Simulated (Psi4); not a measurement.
**C2F4O (trifluoroacetyl fluoride) at PBE0/cc-pVDZ**

Aim: the energy change on altering one bond length of C2F4O (trifluoroacetyl fluoride) at PBE0/cc-pVDZ, from 2 runs. 

The results are computed with Psi4 1.11.

### 1 Starting point

The species is C2F4O (7 atoms), meant as a singlet with charge 0. As SMILES, `O=C(F)C(F)(F)F`. Geometry: relaxed at PBE0-D4/def2-TZVP.

Bond lengths: O1–C2 1.172 Å, C2–F3 1.326 Å, C2–C4 1.542 Å, C4–F5 1.330 Å, C4–F6 1.330 Å, C4–F7 1.318 Å. Angles: O1–C2–F3 124.0°, O1–C2–C4 126.4°, F3–C2–C4 109.5°, C2–C4–F5 109.8°, C2–C4–F6 109.8°, C2–C4–F7 110.2°, F5–C4–F6 108.7°, F5–C4–F7 109.1°, F6–C4–F7 109.1°.

### 2 Energy and forces at PBE0/cc-pVDZ

Contents of job.dat:

```
memory 2200 MB

molecule {
  0 1
  O      2.00533957    -2.63837892     1.32496258
  C      0.16814783    -1.50820932     0.82231432
  F     -2.14831625    -2.26957997     1.39813277
  C      0.03429853     1.04284536    -0.57908767
  F     -1.31880207     0.79041575    -2.68103004
  F     -1.06642914     2.76198591     0.88596030
  F      2.32578043     1.82092120    -1.17127115
  units au
  symmetry c1
  no_reorient
  no_com
}

set {
  basis                cc-pVDZ
  puream               true
  e_convergence        1e-09
  d_convergence        1e-08
  scf_type             pk
  dft_radial_points    99
  dft_spherical_points 590
}

gradient("pbe0")
```

The run is started by

```sh
$ psi4 job.dat job.out -n 1
```

job.out:

```text
[...]
  Running in c1 symmetry.
[...]
  Nuclear repulsion =  336.982269640956758
[...]
  Multiplicity = 1
[...]
  Nalpha       = 28
  Nbeta        = 28
[...]
    Number of basis functions: 98
[...]
   @RKS iter   1:  -550.15948514467902   -1.34859e-01   6.55475e-03 DIIS/ADIIS
[...]
   @RKS iter  13:  -550.30027185249503   -6.82121e-13   1.63139e-09 DIIS
[...]
    Orbital Energies [Eh]
    ---------------------
    Doubly Occupied:
       1A    -24.849941     2A    -24.847901     3A    -24.847509
       4A    -24.847496     5A    -19.278283     6A    -10.513793
       7A    -10.436732     8A     -1.391696     9A     -1.328331
      10A     -1.297895    11A     -1.296258    12A     -1.152343
      13A     -0.805946    14A     -0.702401    15A     -0.652384
      16A     -0.647788    17A     -0.637729    18A     -0.555383
      19A     -0.543632    20A     -0.515612    21A     -0.511155
      22A     -0.508841    23A     -0.477255    24A     -0.474447
      25A     -0.452594    26A     -0.435332    27A     -0.429532
      28A     -0.357636
[...]
  @RKS Final Energy:  -550.30027185249503
   => Energetics <=
    Nuclear Repulsion Energy =            336.9822696409567584
    One-Electron Energy =               -1432.1209223313376242
    Two-Electron Energy =                 590.9386806754878307
    DFT Exchange-Correlation Energy =     -46.1002998376019022
    Empirical Dispersion Energy =           0.0000000000000000
    VV10 Nonlocal Energy =                  0.0000000000000000
    Total Energy =                       -550.3002718524950296
[...]
 Multipole Moments:
 ------------------------------------------------------------------------------------
     Multipole            Electronic (a.u.)      Nuclear  (a.u.)        Total (a.u.)
 ------------------------------------------------------------------------------------
 L = 1.  Multiply by 2.5417464519 to convert [e a0] to [Debye]
 Dipole X            :          2.4088910           -2.6125086           -0.2036176
 Dipole Y            :         -3.8785784            4.0344709            0.1558925
 Dipole Z            :          1.9817350           -2.0548125           -0.0730775
 Magnitude           :                                                    0.2666513
[...]
  -Total Gradient:
     Atom            X                  Y                   Z
    ------   -----------------  -----------------  -----------------
       1       -0.011771563006     0.006877598838    -0.003010936881
       2        0.006393035852    -0.011053178113     0.005685671042
       3        0.005215801674     0.001485950771    -0.001173964895
       4        0.000264284300     0.006390593226    -0.003556257615
       5        0.002516283226     0.000190961610     0.003218194218
       6        0.002135092084    -0.002759615612    -0.002115383055
       7       -0.004767608545    -0.001113402667     0.000943626087
[...]
```

Run time: 22 s. Hardware: 1 thread of Intel Xeon 6975P-C (Granite Rapids), shared host; peak memory 1.3 GiB.

### 3 The distorted shape

Contents of job.dat:

```
memory 2200 mb

molecule {
  0 1
  O      0.697396    -1.519693     0.795152
  C     -0.274804    -0.921633     0.529162
  F     -1.500624    -1.324533     0.833872
  C     -0.345634     0.428327    -0.212428
  F     -1.061664     0.294747    -1.324728
  F     -0.928114     1.338057     0.562842
  F      1.230750     0.963590    -0.619810
  symmetry c1
  no_reorient
  no_com
}

set {
  basis                cc-pVDZ
  reference            rks
  puream               true
  e_convergence        1e-09
  d_convergence        1e-08
  scf_type             pk
  dft_radial_points    99
  dft_spherical_points 590
}

result, w = gradient("pbe0", return_wfn=True)
print_variables()
```

The run is started by

```sh
$ psi4 -n 1 job.dat job.out
```

job.out:

```text
[...]
  Running in c1 symmetry.
[...]
  Nuclear repulsion =  323.089074049314092
[...]
  Multiplicity = 1
[...]
  Nalpha       = 28
  Nbeta        = 28
[...]
    Number of basis functions: 98
[...]
   @RKS iter   1:  -550.05803851765813   -4.26090e-01   7.19539e-03 DIIS/ADIIS
[...]
   @RKS iter  13:  -550.24044541628700   -1.02318e-12   1.59344e-09 DIIS
[...]
    Orbital Energies [Eh]
    ---------------------
    Doubly Occupied:
       1A    -24.881176     2A    -24.881164     3A    -24.866986
       4A    -24.783511     5A    -19.288358     6A    -10.536697
       7A    -10.455343     8A     -1.388816     9A     -1.342964
      10A     -1.320902    11A     -1.173274    12A     -1.160357
      13A     -0.822020    14A     -0.706269    15A     -0.653675
      16A     -0.653558    17A     -0.608379    18A     -0.568670
      19A     -0.551134    20A     -0.533068    21A     -0.512921
      22A     -0.493200    23A     -0.479963    24A     -0.441786
      25A     -0.440735    26A     -0.404760    27A     -0.403629
      28A     -0.369027
[...]
  @RKS Final Energy:  -550.24044541628700
   => Energetics <=
    Nuclear Repulsion Energy =            323.0890740493140925
    One-Electron Energy =               -1404.4464113860415182
    Two-Electron Energy =                 577.0891946840349647
    DFT Exchange-Correlation Energy =     -45.9723027635946764
    Empirical Dispersion Energy =           0.0000000000000000
    VV10 Nonlocal Energy =                  0.0000000000000000
    Total Energy =                       -550.2404454162871161
[...]
 Multipole Moments:
 ------------------------------------------------------------------------------------
     Multipole            Electronic (a.u.)      Nuclear  (a.u.)        Total (a.u.)
 ------------------------------------------------------------------------------------
 L = 1.  Multiply by 2.5417464519 to convert [e a0] to [Debye]
 Dipole X            :         34.1423176          -34.9227586           -0.7804410
 Dipole Y            :          6.8766794           -6.9364873           -0.0598079
 Dipole Z            :         -6.2080394            6.2950632            0.0870239
 Magnitude           :                                                    0.7875521
[...]
  -Total Gradient:
     Atom            X                  Y                   Z
    ------   -----------------  -----------------  -----------------
       1       -0.007170768879     0.005481737983    -0.002559391970
       2       -0.015390171097    -0.009293213539     0.006231516936
       3        0.004676810465    -0.003658692709     0.001707696494
       4       -0.042065136669    -0.026041647950     0.017372640201
       5       -0.022361857424    -0.007262318595    -0.010114047913
       6       -0.020667028603     0.005994100248     0.013868484471
       7        0.103003670491     0.034781266591    -0.026513501347
[...]
```

It took 22 s on 1 thread of Intel Xeon 6975P-C (Granite Rapids), shared host; peak memory 1.2 GiB.

### 4 What came out

At PBE0/cc-pVDZ:

| quantity | value |
| --- | --- |
| first shape: total energy | -550.30027 Eh |
| first shape: dipole moment | 0.68 D |
| first shape: HOMO energy | -9.73 eV |
| first shape: LUMO energy | -1.43 eV |
| first shape: HOMO–LUMO gap | 8.30 eV |
| first shape: largest force on an atom | 0.719 eV/Å |
| distorted shape: total energy | -550.24045 Eh |
| distorted shape: dipole moment | 2.00 D |
| distorted shape: HOMO energy | -10.04 eV |
| distorted shape: LUMO energy | -1.83 eV |
| distorted shape: HOMO–LUMO gap | 8.21 eV |
| distorted shape: largest force on an atom | 5.754 eV/Å |
| energy change with the C4–F7 bond stretched from 1.318 to 1.714 Å | 1.628 eV |

**Reading.** With the C4–F7 bond stretched from 1.318 to 1.714 Å the energy rises by 1.63 eV (157 kJ/mol). The first shape isn't relaxed at this level, so the change isn't measured from a minimum. The largest force (first shape) is 0.72 eV/Å: the shape isn't a stationary point for this species at this level.
